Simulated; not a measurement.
# BiC3: one candidate of a structure search, part 3 of 3

Where does this trial cell of BiC3 go when cell and atoms are let free?

DFT PBE, scalar-relativistic, plane waves, PAW. Earlier steps stand in the parts before.

## 5. Changed: mp_grid.shift [0.5, 0.5, 0.5], occupations.method tetrahedron_uncorrected, width left out

input.yaml

```yaml
crystal:
  lattice:
    - [5.9669615241, 0.0, 0.0]
    - [-2.9834807621, 5.1675402633, 0.0]
    - [0.0, 0.0, 3.3872620493]
  atoms:
    - { symbol: Bi, position: [0.3333333333, 0.6666666667, 0.0] }
    - { symbol: Bi, position: [0.6666666667, 0.3333333333, 0.0] }
    - { symbol: C, position: [0.8635430272, 0.1364569728, 0.5] }
    - { symbol: C, position: [0.8635430272, 0.7270860544, 0.5] }
    - { symbol: C, position: [0.2729139456, 0.1364569728, 0.5] }
    - { symbol: C, position: [0.1364569728, 0.8635430272, 0.5] }
    - { symbol: C, position: [0.1364569728, 0.2729139456, 0.5] }
    - { symbol: C, position: [0.7270860544, 0.8635430272, 0.5] }
basis:
  ecutwfc: 420
kpoints:
  mp_grid: { grid: [6, 6, 12], shift: [0.5, 0.5, 0.5] }
hamiltonian:
  xc: pbe
scf:
  occupations: { method: tetrahedron_uncorrected }
output:
  forces: true
  eigenvalues: true
  stress: true
```

Run with:

```console
> dft run input.yaml --threads 1 --pin off --max-ram 2560MiB --backend cpu --events-out ev --progress --plain --runs-dir out
```

The program printed, cut to the lines that bear on the results:

```text
Warning: crystal.symmetry: narrowed to the stabiliser of the k-point mesh — unitary ops 24 → 8; excluded 16 operations that carry a point of the 6×6×12 mesh (shift [0.5, 0.5, 0.5]) off the mesh (the run samples exactly the mesh kpoints.mp_grid names, as under crystal.symmetry.detect: [...]
Warning: RAYON_NUM_THREADS=1 ignored (pool sized by the plan → 1); use --threads N
[...]
Pseudopotentials: kind: paw
Pseudopotential: Bi, paw, valence charge 15, recommended cutoff 420 eV (normal), Bi.paw
Pseudopotential: C, paw, valence charge 4, recommended cutoff 420 eV (normal), C.paw
[...]
  atom   2  Bi     0.00160119    -0.00092445     0.00000000
  atom   3  C     -0.00100763     0.00058176     0.00000000
  atom   4  C      0.01108592    -0.01135985     0.00000000
  atom   5  C      0.01538087    -0.00392077     0.00000000
  atom   6  C      0.00100763    -0.00058176     0.00000000
  atom   7  C     -0.01108592     0.01135985     0.00000000
  atom   8  C     -0.01538087     0.00392077     0.00000000
[...]
--- Stress (GPa, compression-positive) ---
       -0.156126       0.049826       0.000000
        0.049826      -0.098592       0.000000
        0.000000       0.000000       1.291951
  P = ⅓ Tr σ = 0.3457 GPa (3.457 kbar)
--- Band table (eV; the first three rows and the last of 72) ---
[...]
```

Wall time 5.8 s (1 thread of AMD EPYC 9R45 (Zen 5), shared host); peak memory 0.49 GiB.

| run | ending | energy change | pressure (GPa) | gap (eV) | force (eV/Å) | cycles | time |
| --- | --- | --- | --- | --- | --- | --- | --- |
| step 4 | converged | 0 | 0.0 | 0.00 | 0.01 | - | 26 s |
| variant | converged | +6.8 meV/atom (σ→0) | 0.3 | 0.00 | 0.02 | 8 | 5.8 s |

Changing the k-point mesh and smearing moves the energy by +6.8 meV/atom (σ→0 values), and the pressure goes from 0.0 to 0.3 GPa. More than one kind of setting changed, and this run alone doesn't tell their shares apart.

## 6. Outcome

What follows sums up all 3 parts. Changes of volume or cell count from the first structure of part 1.

```
                              quantity                                                                       value
symmetry at the end (tolerance 0.05 Å)                                                space group P6/mmm (No. 191)
                     conventional cell  a = 5.967 Å, b = 5.967 Å, c = 3.387 Å, α = 90.00°, β = 90.00°, γ = 120.00°
                                volume                                                               13.06 Å³/atom
              energy over the elements                                                               +1.09 eV/atom
                       gap on the mesh                                                                none (metal)
```

In words: The space group P6/mmm (No. 191) is kept, and the volume per atom shrinks by 7.5 % from the first guess. With a positive formation energy it can't be a ground state. No finished test with a distortion of lower symmetry is shown, so the end may be a saddle point. Spin-orbit coupling is left out for Bi.
